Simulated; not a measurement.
# interstitial O in Si: molecular dynamics

The plan is to see whether the interstitial stays in its void or moves on. The start is relaxed first. Runs: 200 steps of 1 fs under a Nosé-Hoover thermostat at 1200 K; 100 steps of 1.5 fs under a Langevin thermostat at 1680 K. The host cell (diamond) has 16 atoms; the extra atom is the last.

All numbers below are computed with an electronic-structure code (DFT PBE, plane waves, PAW, scalar-relativistic, collinear spin).

## Step 1: The system as given

The cell holds 17 atoms (OSi16): a = 7.679 Å, b = 7.679 Å, c = 7.679 Å, α = 60.00°, β = 60.00°, γ = 60.00°.

Structure file:

```xyz
17
Lattice="0.0000 5.4300 5.4300 5.4300 0.0000 5.4300 5.4300 5.4300 0.0000" Properties=species:S:1:pos:R:3 pbc="T T T"
Si    0.0000    0.0000    0.0000
Si    1.3575    1.3575    1.3575
Si    2.7150    2.7150    0.0000
Si    4.0725    4.0725    1.3575
Si    2.7150    0.0000    2.7150
Si    4.0725    1.3575    4.0725
Si    5.4300    2.7150    2.7150
Si    6.7875    4.0725    4.0725
Si    0.0000    2.7150    2.7150
Si    1.3575    4.0725    4.0725
Si    2.7150    5.4300    2.7150
Si    4.0725    6.7875    4.0725
Si    2.7150    2.7150    5.4300
Si    4.0725    4.0725    6.7875
Si    5.4300    5.4300    5.4300
Si    6.7875    6.7875    6.7875
O     5.4418    2.7337    5.4324
```

## Step 2: Relaxing the start

The input, input.yaml:

```yaml
accuracy: low
crystal:
  lattice:
    - [0.0, 5.43, 5.43]
    - [5.43, 0.0, 5.43]
    - [5.43, 5.43, 0.0]
  atoms:
    - { symbol: Si, position: [0.0, 0.0, 0.0] }
    - { symbol: Si, position: [0.125, 0.125, 0.125] }
    - { symbol: Si, position: [0.0, 0.0, 0.5] }
    - { symbol: Si, position: [0.125, 0.125, 0.625] }
    - { symbol: Si, position: [0.0, 0.5, 0.0] }
    - { symbol: Si, position: [0.125, 0.625, 0.125] }
    - { symbol: Si, position: [0.0, 0.5, 0.5] }
    - { symbol: Si, position: [0.125, 0.625, 0.625] }
    - { symbol: Si, position: [0.5, 0.0, 0.0] }
    - { symbol: Si, position: [0.625, 0.125, 0.125] }
    - { symbol: Si, position: [0.5, 0.0, 0.5] }
    - { symbol: Si, position: [0.625, 0.125, 0.625] }
    - { symbol: Si, position: [0.5, 0.5, 0.0] }
    - { symbol: Si, position: [0.625, 0.625, 0.125] }
    - { symbol: Si, position: [0.5, 0.5, 0.5] }
    - { symbol: Si, position: [0.625, 0.625, 0.625] }
    - { symbol: O, position: [0.2508516, 0.7495843, 0.2525914], spin: 1.0 }
magnetization:
  spin_polarized: true
basis:
  ecutwfc: 420.0
kpoints:
  mp_grid: { grid: [2, 2, 2] }
hamiltonian:
  xc: pbe
  pseudopotentials: { kind: paw, paw: { folder: soft_1 } }
scf:
  occupations: { method: fermi_dirac, width: 0.05 }
  lower_state_search: "off"
relax:
  f_tol: 0.08
  max_steps: 25
  adjacent_minimum: "off"
output:
  write_density: true
  write_potential: true
  elf: true
  volumetric_format: npy
```

Command:

```sh
$ dft run input.yaml --threads 1 --pin off --max-ram 3072MiB --backend cpu --events-out ev --progress --plain --runs-dir out
```

The log of the run, shortened:

```text
Warning: RAYON_NUM_THREADS=1 ignored (pool sized by the plan → 1); use --threads N
[...]
Pseudopotentials: kind: paw
Pseudopotential: Si, paw, valence charge 4, recommended cutoff 420 eV (normal), <dir>
Pseudopotential: O, paw, valence charge 6, recommended cutoff 420 eV (normal), <dir>
Functional definition: PBE
[...]
Crystal: 17 atoms, lattice volume = 320.206 Å³
Basis set: ecut = 420 eV, 6231 PW (Γ), exchange–correlation on 108×108×108 points (8 copies of the dense FFT grid, shifted against one another)
Bands: 53, of which v1, the nominal top of the filled ones, is band 35 counted from 1 (34 counted from 0)
Symmetry: 1 space group operations
Space group: P1 (ITA 1), of the structure as read, at distance tolerance 6.8e-5 Å
Magnetic group: BNS 1.1 (UNI 1), of the structure as read, at distance tolerance 6.8e-5 Å
k-points: 8
[...]
spin=Collinear: Kerker preconditioning applied to the charge; magnetization (m = ρ↑ − ρ↓) channel mixes plain (no charge-response kernel on spin).
[...]
relax step   1: F+E_penalty+E_count = -10735.40834161 eV  Δ(F+E_penalty+E_count) = +0.000e0 eV  max|allowed force component| = 3.700e-1 eV/Å  Δτ_max = 0.0000 Å  (11 SCF iters, dr2 threshold 1.00e-4 eV, accepted)
[...]
relax step   3: F+E_penalty+E_count = -10735.58961005 eV  Δ(F+E_penalty+E_count) = -1.081e-1 eV  max|allowed force component| = 2.839e-1 eV/Å  Δτ_max = 0.0962 Å  (9 SCF iters, accepted)
[...]
WARN: the starting moments were not kept: the SCF closed with an absolute magnetisation of 1.6e-3 μB, where they sum to 1 μB in size (1 site). That is at most 0.1 of that sum. Measured as dr2_m measures the in/out step, that magnetisation stands 1.7e-7 eV from none, at or under the [...]
relax step   4: F+E_penalty+E_count = -10735.86516533 eV  Δ(F+E_penalty+E_count) = -2.756e-1 eV  max|allowed force component| = 9.701e-1 eV/Å  Δτ_max = 0.1948 Å  (10 SCF iters, dr2 threshold 4.16e-5 eV, accepted)
```

## Step 3: More of the same log: start relaxed

The log, continued:

```text
preconditioner: auto → Kerker (q_TF=auto, 2.118 Å⁻¹)  [metal: Δε(μ)=0.102 eV  Ē_g=8.087 eV  σ=0.050 eV  W_gap=0.47  n_scr=58 (ndim 8)  ℏωp=17.1 eV  f_vac=0.000  D(μ)=2.73/eV (n_scr^D=14)]
spin=Collinear: Kerker preconditioning applied to the charge; magnetization (m = ρ↑ − ρ↓) channel mixes plain (no charge-response kernel on spin).
the starting moments were not kept: the SCF closed with an absolute magnetisation of 1.3e-4 μB, where they sum to 1 μB in size (1 site). That is at most 0.1 of that sum. Measured as dr2_m measures the in/out step, that magnetisation stands 7.6e-10 eV from none, at or under the dr2_threshold of 1.0e-4 eV: it is no larger than a step whose dr2_m would equal this threshold.
relax step   5: F+E_penalty+E_count = -10736.34108864 eV  Δ(F+E_penalty+E_count) = -4.759e-1 eV  max|allowed force component| = 1.041e0 eV/Å  Δτ_max = 0.1989 Å  (7 SCF iters, dr2 threshold 1.00e-4 eV, accepted)
preconditioner: auto → Kerker (q_TF=auto, 2.118 Å⁻¹)  [metal: Δε(μ)=0.066 eV  Ē_g=8.046 eV  σ=0.050 eV  W_gap=0.31  n_scr=58 (ndim 8)  ℏωp=17.1 eV  f_vac=0.000  D(μ)=3.51/eV (n_scr^D=14)]
spin=Collinear: Kerker preconditioning applied to the charge; magnetization (m = ρ↑ − ρ↓) channel mixes plain (no charge-response kernel on spin).
the starting moments were not kept: the SCF closed with an absolute magnetisation of 8.0e-5 μB, where they sum to 1 μB in size (1 site). That is at most 0.1 of that sum. Measured as dr2_m measures the in/out step, that magnetisation stands 4.1e-10 eV from none, at or under the dr2_threshold of 1.0e-4 eV: it is no larger than a step whose dr2_m would equal this threshold.
relax step   6: F+E_penalty+E_count = -10736.46108566 eV  Δ(F+E_penalty+E_count) = -1.200e-1 eV  max|allowed force component| = 7.220e-1 eV/Å  Δτ_max = 0.1955 Å  (7 SCF iters, dr2 threshold 1.00e-4 eV, accepted)
preconditioner: auto → Kerker (q_TF=auto, 2.118 Å⁻¹)  [metal: Δε(μ)=0.122 eV  Ē_g=8.091 eV  σ=0.050 eV  W_gap=0.44  n_scr=58 (ndim 8)  ℏωp=17.1 eV  f_vac=0.000  D(μ)=4.22/eV (n_scr^D=14)]
spin=Collinear: Kerker preconditioning applied to the charge; magnetization (m = ρ↑ − ρ↓) channel mixes plain (no charge-response kernel on spin).
the starting moments were not kept: the SCF closed with an absolute magnetisation of 4.3e-4 μB, where they sum to 1 μB in size (1 site). That is at most 0.1 of that sum. Measured as dr2_m measures the in/out step, that magnetisation stands 8.9e-9 eV from none, at or under the dr2_threshold of 1.0e-4 eV: it is no larger than a step whose dr2_m would equal this threshold.
relax step   7: F+E_penalty+E_count = -10736.57823166 eV  Δ(F+E_penalty+E_count) = -1.171e-1 eV  max|allowed force component| = 4.078e-1 eV/Å  Δτ_max = 0.1888 Å  (7 SCF iters, dr2 threshold 1.00e-4 eV, accepted)
preconditioner: auto → Resta (q_TF=auto, 2.118 Å⁻¹)  ε∞=5.5  [insulator: Δε(μ)=0.202 eV  Ē_g=8.083 eV  σ=0.050 eV  W_gap=0.76  n_scr=58 (ndim 8)  ℏωp=17.1 eV  f_vac=0.000  D(μ)=1.91/eV (n_scr^D=8)  ε∞_Penn≈5.5]
spin=Collinear: Resta preconditioning applied to the charge; magnetization (m = ρ↑ − ρ↓) channel mixes plain (no charge-response kernel on spin).
the starting moments were not kept: the SCF closed with an absolute magnetisation of 6.2e-5 μB, where they sum to 1 μB in size (1 site). That is at most 0.1 of that sum. Measured as dr2_m measures the in/out step, that magnetisation stands 2.1e-10 eV from none, at or under the dr2_threshold of 5.3e-5 eV: it is no larger than a step whose dr2_m would equal this threshold.
relax step   8: F+E_penalty+E_count = -10736.64296501 eV  Δ(F+E_penalty+E_count) = -6.473e-2 eV  max|allowed force component| = 1.767e-1 eV/Å  Δτ_max = 0.1317 Å  (7 SCF iters, dr2 threshold 5.31e-5 eV, accepted)
preconditioner: auto → Resta (q_TF=auto, 2.118 Å⁻¹)  ε∞=5.5  [insulator: Δε(μ)=0.221 eV  Ē_g=8.077 eV  σ=0.050 eV  W_gap=0.80  n_scr=58 (ndim 8)  ℏωp=17.1 eV  f_vac=0.000  D(μ)=1.77/eV (n_scr^D=0)  ε∞_Penn≈5.5]
spin=Collinear: Resta preconditioning applied to the charge; magnetization (m = ρ↑ − ρ↓) channel mixes plain (no charge-response kernel on spin).
the starting moments were not kept: the SCF closed with an absolute magnetisation of 4.7e-6 μB, where they sum to 1 μB in size (1 site). That is at most 0.1 of that sum. Measured as dr2_m measures the in/out step, that magnetisation stands 1.4e-12 eV from none, at or under the dr2_threshold of 1.0e-7 eV: it is no larger than a step whose dr2_m would equal this threshold.
relax step   9: F+E_penalty+E_count = -10736.65307141 eV  Δ(F+E_penalty+E_count) = -1.011e-2 eV  max|allowed force component| = 6.315e-2 eV/Å  Δτ_max = 0.0819 Å  (8 SCF iters, accepted)
NSCF: frozen V_eff on 8 k-points
the band table was solved once a step of the walk had ended and its energy, with any forces and stress, was formed, with the checks that follow a solve (5530 applications of the Hamiltonian). They found nothing against the state; the energy, forces and stress were not computed again (output.eigenvalues in the input reference)
Magnetization: 0.0000 μB (35.0000 up, 35.0000 down)
Absolute magnetization: 0.0000 μB (∫|ρ↑−ρ↓|, with the PAW one-centre terms)
Spin contamination: 0.0000 ħ² per cell (⟨S²⟩ above its minimum at these occupations)
Per-site moments (μB) at R_I (Å): [(1.5625252657011963e-9, 0.9636599729383282), (-4.16887905738127e-8, 0.8059148099437803), (9.504364806106158e-8, 0.9335405973278662), (-1.6171168846382009e-9, 0.9593285681449558), (2.2561805774228644e-7, 0.9646161845309359), (-8.655481403338481e-9, 0.9646161845309359), (9.671760187015387e-9, 0.9636783410189608), (-3.703210199233689e-8, 0.8043066419389976), (8.750599590246172e-8, 0.9334416326522457), (1.5283329425728683e-9, 0.9593508834350505), (-1.2670932038809974e-8, 0.9658194055021073), (-2.3877309588198957e-8, 0.9334416326522457), (6.687740840148873e-9, 0.9637411244013699), (-3.5680575969321404e-8, 0.8069717256084288), (1.1155427278027076e-7, 0.9335437048991257), (-1.1509134810010775e-8, 0.9592830749672253), (-5.796472678908061e-7, 0.8043066419389976)]
Free energy (F): -10736.653071 eV
Harris-Foulkes:  -10736.653071 eV  (|F-HF|=2.64e-10)
Internal energy: -10736.636962 eV  (E = F + TS)
E sigma→0 (E₀):  -10736.645016 eV
Entropy (-TS):   -0.016110 eV (-0.948 meV/atom)
Fermi energy:    6.765186 eV
[...]
--- Per-component energies (eV) ---
  E_band       = 69.772595
  E_kinetic    = 825.562573
  E_local      = -1021.257487  (includes V_loc(G=0)·N_el)
  E_nonlocal   = 416.323523
  E_hartree    = 386.957674
  E_xc         = -975.864962
  E_vxc        = -856.718324  (∫ρ·V_xc dr)
  E_paw        = -8347.215220  (= ΣΔE_a)
  E_vpaw       = -68.054255  (= ΣTr[D̂ρ^β])
  E_aug_tail   = 0.001354  (compensation charges beyond the density's cutoff)
  E_ewald      = -2021.144416
  E_smearing   = -0.016110  (= −TS)
  E_closure    = 0.000000  (closes the sum)
  Σ components = -10736.653071   (vs F -10736.653071, Δ=0.00e0)
--- Forces (eV/Å), atoms counted from 1 ---
  atom   1  Si     0.00376184     0.02046179     0.00415568
  atom   2  Si    -0.00616919     0.06315130    -0.01871640
  atom   3  Si     0.01726655    -0.02328544    -0.01510602
  atom   4  Si    -0.01881111    -0.00666667    -0.00406782
  atom   5  Si     0.00411987     0.00198636     0.00735521
  atom   6  Si     0.00453201     0.00669441     0.00272516
  atom   7  Si     0.00039894     0.00017337     0.02515087
  atom   8  Si    -0.01291963    -0.01275008     0.05451498
  atom   9  Si    -0.01799705    -0.01770371     0.01888533
  atom  10  Si    -0.00379002    -0.00452549    -0.02175971
  atom  11  Si     0.00675207     0.00536598     0.00489728
  atom  12  Si    -0.00772880    -0.00661995    -0.00409240
  atom  13  Si     0.02090017     0.00244367     0.00287349
  atom  14  Si     0.05909843    -0.01044359    -0.02321523
  atom  15  Si    -0.02323077     0.01896240    -0.01778396
  atom  16  Si    -0.00780143    -0.01594607    -0.00506996
  atom  17  O     -0.01837015    -0.02128756    -0.01074072
  max |Σ_I F_I| component: 1.17e-5 eV/Å
--- Band table (eV; the first three rows and the last of 16) ---
  k-point 0 ↑: bands = ["-13.4157", "-5.2782", "-3.7225", "-3.7184", "-3.3040", "-2.7336", "-2.0030", "-1.9997", "-1.3687", "-1.3677", "-1.2944", "-1.2620", "-0.6627", "-0.4175", "-0.4170", "0.4208", "1.4004", "1.4028", "2.2550", "3.6166", "3.6174", "3.7263", "4.0507", "4.1604", "4.1632", "5.1986", "5.1991", "5.2905", "5.2917", "5.3101", "5.4517", "6.1180", "6.1216", "6.4690", "6.8782", "6.8835", "7.2065", "7.2109", "7.3683", "7.3689", "7.5357", "7.8433", "8.1405", "8.1487", "8.1500", "8.8260", "9.1926", "9.1931", "9.2677", "9.7168", "9.7190", "9.7879", "9.8021"]
  k-point 1 ↑: bands = ["-13.4149", "-4.8896", "-4.3641", "-3.5755", "-3.1373", "-2.8984", "-2.8380", "-2.6315", "-2.1204", "-1.2470", "-0.1088", "-0.0672", "0.0441", "0.0673", "0.2924", "0.9529", "1.6066", "2.0178", "2.5851", "2.8043", "2.8801", "3.0259", "3.2341", "3.4986", "3.7091", "4.1154", "4.1208", "4.2961", "4.4453", "4.7487", "4.9600", "5.2084", "5.6578", "5.7824", "5.9465", "7.3358", "7.8738", "7.9336", "8.1338", "8.1780", "8.3161", "8.5215", "8.9111", "8.9960", "9.8695", "9.9593", "10.1229", "10.4277", "10.8260", "10.9014", "11.0543", "11.0575", "11.3075"]
  k-point 2 ↑: bands = ["-13.4149", "-4.8893", "-4.3633", "-3.5787", "-3.1368", "-2.8989", "-2.8375", "-2.6300", "-2.1216", "-1.2440", "-0.1105", "-0.0683", "0.0456", "0.0662", "0.2930", "0.9562", "1.6070", "2.0182", "2.5842", "2.8039", "2.8795", "3.0235", "3.2343", "3.4981", "3.7072", "4.1150", "4.1167", "4.2954", "4.4465", "4.7472", "4.9592", "5.2135", "5.6572", "5.7828", "5.9479", "7.3382", "7.8742", "7.9336", "8.1349", "8.1774", "8.3171", "8.5225", "8.9160", "8.9961", "9.8699", "9.9592", "10.1252", "10.4317", "10.8259", "10.8990", "11.0540", "11.0560", "11.3077"]
  k-point 7 ↓: bands = ["-13.4152", "-4.7679", "-4.2638", "-3.5764", "-3.5712", "-2.8243", "-2.8235", "-2.6394", "-2.5344", "-0.4389", "-0.4348", "-0.0186", "0.1717", "0.1718", "0.7271", "1.4454", "1.4468", "1.5236", "2.5055", "2.6011", "2.9273", "2.9281", "3.0661", "3.0676", "3.4611", "4.2262", "4.2274", "4.2336", "4.3170", "4.5663", "5.3715", "5.3778", "5.7440", "5.7450", "6.6462", "6.6552", "7.9283", "7.9455", "7.9468", "8.0788", "8.0811", "8.4581", "8.4909", "9.9436", "9.9568", "9.9573", "10.8438", "10.8446", "10.9119", "10.9132", "11.1670", "11.4497", "11.4560"]
--- Relaxed structure (9 steps of the walk, 9 accepted, 0 SCFs on fresh bases) ---
  F+E_penalty+E_count = -10736.65307141 eV   max|allowed force component| = 6.315e-2 eV/Å
  atoms:
    - { symbol: Si, position: [0.003276584166093594, -0.008404394071719277, 0.0033087578807993157] }
    - { symbol: Si, position: [0.14331094149130696, 0.08254393240161179, 0.1432969426529844] }
    - { symbol: Si, position: [-0.029964448247081128, 0.01670545617024492, 0.5170403319710297] }
    - { symbol: Si, position: [0.11438256836501036, 0.12966992680618383, 0.6299787444592964] }
    - { symbol: Si, position: [-0.008412835307694766, 0.49107745219104526, -0.008252807107543725] }
    - { symbol: Si, position: [0.1157984787306714, 0.6155205514557728, 0.11605201144634969] }
    - { symbol: Si, position: [0.003060913732908427, 0.5030130344886231, 0.49223563785894064] }
    - { symbol: Si, position: [0.14338783962558393, 0.643290807029562, 0.582546985965222] }
    - { symbol: Si, position: [0.5168076591489112, 0.016821308527483703, -0.029711512339227586] }
    - { symbol: Si, position: [0.6299619008003005, 0.12995993935489014, 0.11427740093395977] }
    - { symbol: Si, position: [0.48819554897812667, -0.011694541702847172, 0.48808770311492433] }
    - { symbol: Si, position: [0.6124895802030829, 0.11271936764365675, 0.6128041400004917] }
    - { symbol: Si, position: [0.4919000362685208, 0.5032896997330276, 0.0033257421401164944] }
    - { symbol: Si, position: [0.5830895120343753, 0.6432871959359574, 0.1431632107421701] }
    - { symbol: Si, position: [0.5168499663544714, 0.4702360981690317, 0.5168927803728152] }
    - { symbol: Si, position: [0.6297026221016997, 0.6145375881257813, 0.629973460763051] }
    - { symbol: O, position: [0.29701473155371283, 0.7970108777416944, 0.29757186914462164] }
```

Run time: 2.5 min. Hardware: 1 thread of Arm Neoverse V2, shared host; peak memory 0.68 GiB.

Step by step:

```
step  energy from step 1 (eV/cell)  largest force component (eV/Å)
   1                        0.0000                          0.3700
   2                       -0.0731                          0.2658
   3                       -0.1813                          0.2839
   4                       -0.4568                          0.9701
   5                       -0.9327                          1.0406
   6                       -1.0527                          0.7220
   7                       -1.1699                          0.4078
   8                       -1.2346                          0.1767
   9                       -1.2447                          0.0632
```

Step 1 is the start.

The atom that moved most is O17, by 0.87 Å.

## Step 4: Run 1

200 steps of 1 fs under a Nosé-Hoover thermostat at 1200 K, from the relaxed start.

The input, input.yaml:

```yaml
accuracy: low
crystal:
  lattice:
    - [0.0, 5.43, 5.43]
    - [5.43, 0.0, 5.43]
    - [5.43, 5.43, 0.0]
  atoms:
    - { symbol: Si, position: [0.00327658, -0.00840439, 0.00330876] }
    - { symbol: Si, position: [0.14331094, 0.08254393, 0.14329694] }
    - { symbol: Si, position: [-0.02996445, 0.01670546, 0.51704033] }
    - { symbol: Si, position: [0.11438257, 0.12966993, 0.62997874] }
    - { symbol: Si, position: [-0.00841284, 0.49107745, -0.00825281] }
    - { symbol: Si, position: [0.11579848, 0.61552055, 0.11605201] }
    - { symbol: Si, position: [0.00306091, 0.50301303, 0.49223564] }
    - { symbol: Si, position: [0.14338784, 0.64329081, 0.58254699] }
    - { symbol: Si, position: [0.51680766, 0.01682131, -0.02971151] }
    - { symbol: Si, position: [0.6299619, 0.12995994, 0.1142774] }
    - { symbol: Si, position: [0.48819555, -0.01169454, 0.4880877] }
    - { symbol: Si, position: [0.61248958, 0.11271937, 0.61280414] }
    - { symbol: Si, position: [0.49190004, 0.5032897, 0.00332574] }
    - { symbol: Si, position: [0.58308951, 0.6432872, 0.14316321] }
    - { symbol: Si, position: [0.51684997, 0.4702361, 0.51689278] }
    - { symbol: Si, position: [0.62970262, 0.61453759, 0.62997346] }
    - { symbol: O, position: [0.29701473, 0.79701088, 0.29757187] }
magnetization:
  spin_polarized: true
basis:
  ecutwfc: 420.0
kpoints:
  mp_grid: { grid: [2, 2, 2] }
hamiltonian:
  xc: pbe
  pseudopotentials: { kind: paw, paw: { folder: soft_1 } }
scf:
  occupations: { method: fermi_dirac, width: 0.05 }
  lower_state_search: "off"
  max_iter: 93
md:
  timestep: 1
  n_steps: 200
  ensemble: nvt_nose_hoover
  temperature: 1200.0
  initial_velocities: zero
  seed: 455235
  nose_hoover: { tau: 100.0, chain_length: 1 }
```

Command:

```sh
$ dft run input.yaml --threads 1 --pin off --max-ram 3072MiB --backend cpu --events-out ev --progress --plain --runs-dir out
```

The log of the run, shortened:

```text
Warning: md: disabling space-group detection — thermal motion breaks the input geometry's symmetry, so no spatial operation reduces the k-mesh or symmetrises the density; time reversal is kept, so that k and −k are solved as one point where they differ and the mesh holds both, and exact [...]
Warning: RAYON_NUM_THREADS=1 ignored (pool sized by the plan → 1); use --threads N
[...]
[... 4 set-up lines as earlier in the session ...]
[...]
md step    12: t =    12.00 fs  T =     0.2 K  F+E_penalty+E_count = -10736.65350482 eV  E_kin = 0.000437 eV  conserved = -10736.65307134 eV  (4 SCF iters)
[...]
md step    18: t =    18.00 fs  T =     0.4 K  F+E_penalty+E_count = -10736.65391034 eV  E_kin = 0.000854 eV  conserved = -10736.65307159 eV  (4 SCF iters)
[...]
md step    22: t =    22.00 fs  T =     0.5 K  F+E_penalty+E_count = -10736.65417488 eV  E_kin = 0.001134 eV  conserved = -10736.65307183 eV  (4 SCF iters)
md step    23: t =    23.00 fs  T =     0.6 K  F+E_penalty+E_count = -10736.65423644 eV  E_kin = 0.001201 eV  conserved = -10736.65307189 eV  (4 SCF iters)
```

## Step 5: The log goes on: dynamics from the start

Output, continued, shortened:

```text
md step    24: t =    24.00 fs  T =     0.6 K  F+E_penalty+E_count = -10736.65429561 eV  E_kin = 0.001266 eV  conserved = -10736.65307195 eV  (4 SCF iters)
[...]
md step    42: t =    42.00 fs  T =     1.0 K  F+E_penalty+E_count = -10736.65492808 eV  E_kin = 0.002107 eV  conserved = -10736.65307308 eV  (4 SCF iters)
[...]
  atom   4  Si     0.04238158     0.00100933    -0.02274177
  atom   5  Si    -0.06110103    -0.05727412    -0.05326191
  atom   6  Si    -0.00087529    -0.00791767     0.01306825
  atom   7  Si     0.03650621     0.03872832    -0.03716820
  atom   8  Si    -0.03561490    -0.03723628     0.04514482
[...]
--- MD trajectory: 200 steps, t = 0.0 → 200.0 fs ---
  final state: T = 4.8 K   F+E_penalty+E_count = -10736.64478559 eV   E_kin = 0.010014 eV
  conserved energy: peak-to-peak 1.375e-5 eV (8.089e-7 eV/atom) over 200.0 fs
```

It took 14 min on 1 thread of Arm Neoverse V2, shared host; peak memory 0.62 GiB.

(Continued in part 2 of 3.)
